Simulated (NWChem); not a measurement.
**A workflow on BF6Zn−**

Aim: a single-point energy (singlet BF6Zn−, HF/STO-3G), then a single-point energy (singlet [BF4]−, HF/STO-3G), then the energy (singlet F2Zn, HF/STO-3G), then a single-point energy (singlet [BF4]−, HF/STO-3G), then the energy (singlet F2Zn, HF/STO-3G) of BF6Zn and its partners. 

Program for the calculation: NWChem 7.3.0.

**1. The system as given**

The species is BF6Zn− (8 atoms), typed as a singlet with charge -1.

Bond lengths: F1–B2 1.406 Å, B2–F3 1.406 Å, B2–F4 1.406 Å, B2–F5 1.406 Å, F6–Zn7 1.732 Å, Zn7–F8 1.732 Å. Angles: F1–B2–F3 109.5°, F1–B2–F4 109.5°, F1–B2–F5 109.5°, F3–B2–F4 109.5°, F3–B2–F5 109.5°, F4–B2–F5 109.5°, F6–Zn7–F8 180.0°.

**2. A single-point energy at HF/STO-3G (pair key d029819ae7, separation 1.3) (run 1)**

File m1.nw:

```
start m1
title "BF6Zn hf"
memory 2200 mb
charge -1

geometry units bohr noautosym nocenter noautoz
  F     -0.10790336    -0.07596699     2.65317548
  B      0.00000000     0.00000000     0.00018897
  F      1.79316112    -1.75933502    -0.86398278
  F     -2.38577923    -0.60301161    -1.00098793
  F      0.70052147     2.43831362    -0.78839374
  F     -0.29800981    -7.24418951     4.22705278
  Zn    -0.76866500   -10.47524324     4.01247438
  F     -1.24020836   -13.70629697     3.79887863
end

basis spherical bse
  * library STO-3G
end

scf
  thresh 1e-08
  maxiter 80
  print low
end

task scf energy
```

Started as:

```console
$ nwchem m1.nw > m1.out
```

Standard output, shortened:

```text
[...]
  functions       =    53
[...]
  wavefunction    = RHF
[...]
         Total SCF energy =  -2369.957060689168
      One-electron energy =  -4408.670640166438
      Two-electron energy =   1503.387825273726
 Nuclear repulsion energy =    535.325754203544
        Time for solution =     14.5s
 Task  times  cpu:       14.8s     wall:       14.8s
[...]
```

Run time: 16 s. Hardware: 1 thread of Intel Xeon Platinum 8488C (Sapphire Rapids), shared host; peak memory 0.098 GiB.

**3. [BF4]−: a single-point energy at HF/STO-3G (pair key d029819ae7, separation 1.3) (run 2)**

File job.nw:

```
start job
title "BF4"
memory 2200 mb
charge -1

geometry units angstrom noautosym nocenter noautoz
F     -0.057100    -0.040200     1.404000
B      0.000000     0.000000     0.000100
F      0.948900    -0.931000    -0.457200
F     -1.262500    -0.319100    -0.529700
F      0.370700     1.290300    -0.417200
end

basis spherical bse
* library STO-3G
end

scf
thresh 1e-08
maxiter 80
print low
end

task scf
```

Started as:

```console
$ nwchem job.nw > job.out
```

Standard output, shortened:

```text
[...]
  functions       =    25
[...]
  wavefunction    = RHF
[...]
         Total SCF energy =   -416.613920345434
      One-electron energy =   -960.960127339571
      Two-electron energy =    364.559524906816
 Nuclear repulsion energy =    179.786682087321
        Time for solution =      0.5s
 Task  times  cpu:        0.5s     wall:        0.5s
[...]
```

Wall time 1.1 s (1 thread of Intel Xeon Platinum 8488C (Sapphire Rapids), shared host); peak memory 0.099 GiB.

**4. F2Zn: the energy at HF/STO-3G (pair key d029819ae7, separation 1.3) (run 3)**

File f2zn.nw:

```
start f2zn
title "F2Zn"
memory stack 880 mb heap 220 mb global 1100 mb

geometry noautosym nocenter noautoz
  F       -0.157700      -3.833460       2.236860
  Zn      -0.406760      -5.543260       2.123310
  F       -0.656290      -7.253060       2.010280
end

basis spherical bse
  F library STO-3G
  Zn library STO-3G
end

scf
  thresh 1e-08
  maxiter 80
  print low
end

task scf energy
```

Started as:

```console
$ nwchem f2zn.nw > f2zn.out
```

Standard output, shortened:

```text
[...]
  functions       =    28
[...]
  wavefunction    = RHF
[...]
         Total SCF energy =  -1953.346476814848
      One-electron energy =  -3087.016008353198
      Two-electron energy =    956.267457702198
 Nuclear repulsion energy =    177.402073836151
        Time for solution =      4.2s
 Task  times  cpu:        4.3s     wall:        4.3s
[...]
```

Wall time 5.1 s (1 thread of Intel Xeon Platinum 8488C (Sapphire Rapids), shared host); peak memory 0.098 GiB.

**5. [BF4]− among ghost functions: the energy at HF/STO-3G (pair key d029819ae7, separation 1.3, with ghost functions) (run 4)**

File run.nw:

```
start run
title "BF4"
memory total 2200 mb
charge -1

geometry units atomic noautosym nocenter noautoz
 F   -0.10790336  -0.07596699   2.65317548
 B    0.00000000   0.00000000   0.00018897
 F    1.79316112  -1.75933502  -0.86398278
 F   -2.38577923  -0.60301161  -1.00098793
 F    0.70052147   2.43831362  -0.78839374
 bqF     -0.298010    -7.244190     4.227053
 bqZn    -0.768665   -10.475243     4.012474
 bqF     -1.240208   -13.706297     3.798879
end

basis spherical bse
 F library STO-3G
 B library STO-3G
 bqF library F STO-3G
 bqZn library Zn STO-3G
end

scf
 thresh 1e-08
 maxiter 80
 print low
end

task scf energy
```

Started as:

```console
$ nwchem run.nw > run.out
```

Standard output, shortened:

```text
[...]
  functions       =    53
[...]
  wavefunction    = RHF
[...]
         Total SCF energy =   -416.613920407693
      One-electron energy =   -960.960099748306
      Two-electron energy =    364.559510166679
 Nuclear repulsion energy =    179.786669173934
        Time for solution =      1.9s
 Task  times  cpu:        2.0s     wall:        2.0s
[...]
```

Wall time 2.6 s (1 thread of Intel Xeon Platinum 8488C (Sapphire Rapids), shared host); peak memory 0.099 GiB.

**6. F2Zn among ghost functions: a single-point energy at HF/STO-3G (pair key d029819ae7, separation 1.3, with ghost functions) (run 5)**

File job.nw:

```
start job
title "F2Zn"
memory total 2200 mb

geometry units angstrom noautosym nocenter noautoz
   F     -0.157700    -3.833460     2.236860
   Zn    -0.406760    -5.543260     2.123310
   F     -0.656290    -7.253060     2.010280
   bqF     -0.057100    -0.040200     1.404000
   bqB      0.000000     0.000000     0.000100
   bqF      0.948900    -0.931000    -0.457200
   bqF     -1.262500    -0.319100    -0.529700
   bqF      0.370700     1.290300    -0.417200
end

basis spherical bse
   F library STO-3G
   Zn library STO-3G
   bqF library F STO-3G
   bqB library B STO-3G
end

scf
   thresh 1e-08
   maxiter 80
   print low
end

task scf
```

Started as:

```console
$ nwchem job.nw > job.out
```

Standard output, shortened:

```text
[...]
  functions       =    53
[...]
  wavefunction    = RHF
[...]
         Total SCF energy =  -1953.346477315501
      One-electron energy =  -3087.015995266066
      Two-electron energy =    956.267444114414
 Nuclear repulsion energy =    177.402073836151
        Time for solution =     14.6s
 Task  times  cpu:       14.8s     wall:       14.8s
[...]
```

It took 15 s on 1 thread of Intel Xeon Platinum 8488C (Sapphire Rapids), shared host; peak memory 0.099 GiB.

**7. Summary of results**

| quantity | value |
| --- | --- |
| run 1, HF/STO-3G: total energy | -2369.95706 Eh |
| [BF4]−: total energy | -416.61392 Eh |
| F2Zn: total energy | -1953.34648 Eh |
| [BF4]− among ghost functions: total energy | -416.61392 Eh |
| F2Zn among ghost functions: total energy | -1953.34648 Eh |
| interaction energy of the rigid parts [BF4]− and F2Zn (parts in their own basis) | 0.091 eV |
| interaction energy of the rigid parts [BF4]− and F2Zn (parts in the whole basis, counterpoise) | 0.091 eV |

**Reading.** The interaction energy of the rigid parts [BF4]− and F2Zn (parts in their own basis) is 0.09 eV (8.8 kJ/mol): the parts repel at this shape. The interaction energy of the rigid parts [BF4]− and F2Zn (parts in the whole basis, counterpoise) is 0.09 eV (8.8 kJ/mol): the parts repel at this shape. The basis-set superposition error is 0.0 kJ/mol.
